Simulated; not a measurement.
# CsRb: the cost of one run

Computed with an electronic-structure code (DFT PBE, scalar-relativistic, plane waves, PAW, unless a step's input says otherwise).

### 1 The starting structure

Symmetry: Cmmm, No. 65, orthorhombic system. Conventional cell: a = 6.076 Å, b = 8.506 Å, c = 8.390 Å, α = 90.00°, β = 90.00°, γ = 90.00°.

As a file:

```cif
data_structure
_symmetry_space_group_name_H-M 'P 1'
_symmetry_Int_Tables_number 1
_cell_length_a 5.2267
_cell_length_b 5.2267
_cell_length_c 8.3899
_cell_angle_alpha 90.000
_cell_angle_beta 90.000
_cell_angle_gamma 108.926
_cell_volume 216.80
loop_
_atom_site_label
_atom_site_type_symbol
_atom_site_fract_x
_atom_site_fract_y
_atom_site_fract_z
_atom_site_occupancy
Cs1 Cs 0.00000 0.00000 0.00000 1
Rb1 Rb 0.50000 0.50000 0.50000 1
```

(A quick probe on a coarse mesh, which set the mesh and smearing, is not shown.)

### 3 The relaxation

input.yaml reads:

```yaml
crystal:
  lattice:
    - [3.03786378, -4.25315263, 0.0]
    - [3.03786378, 4.25315263, 0.0]
    - [0.0, 0.0, 8.38994002]
  atoms:
    - { symbol: Cs, position: [0.0, 0.0, 0.0] }
    - { symbol: Rb, position: [0.5, 0.5, 0.5] }
basis:
  ecutwfc: 420
kpoints:
  mp_grid: { grid: [12, 12, 8] }
hamiltonian:
  xc: pbe
scf:
  occupations: { method: gaussian, width: 0.1 }
output:
  forces: true
  stress: true
  eigenvalues: true
  write_density: true
  write_potential: true
  elf: true
  volumetric_format: npy
relax:
  adjacent_minimum: "off"
  f_tol: 0.01
  max_steps: 80
  cell: { stress_tol: 0.05 }
```

Command:

```console
$ dft run input.yaml --threads 1 --pin off --max-ram 2560MiB --backend cpu --events-out ev --progress --plain --runs-dir out
```

**Question.** How long does this run take on 1 thread of Intel Xeon Platinum 8488C (Sapphire Rapids), shared host, and how much memory does it need?

About 2 min, with a peak of 0.91 GiB.
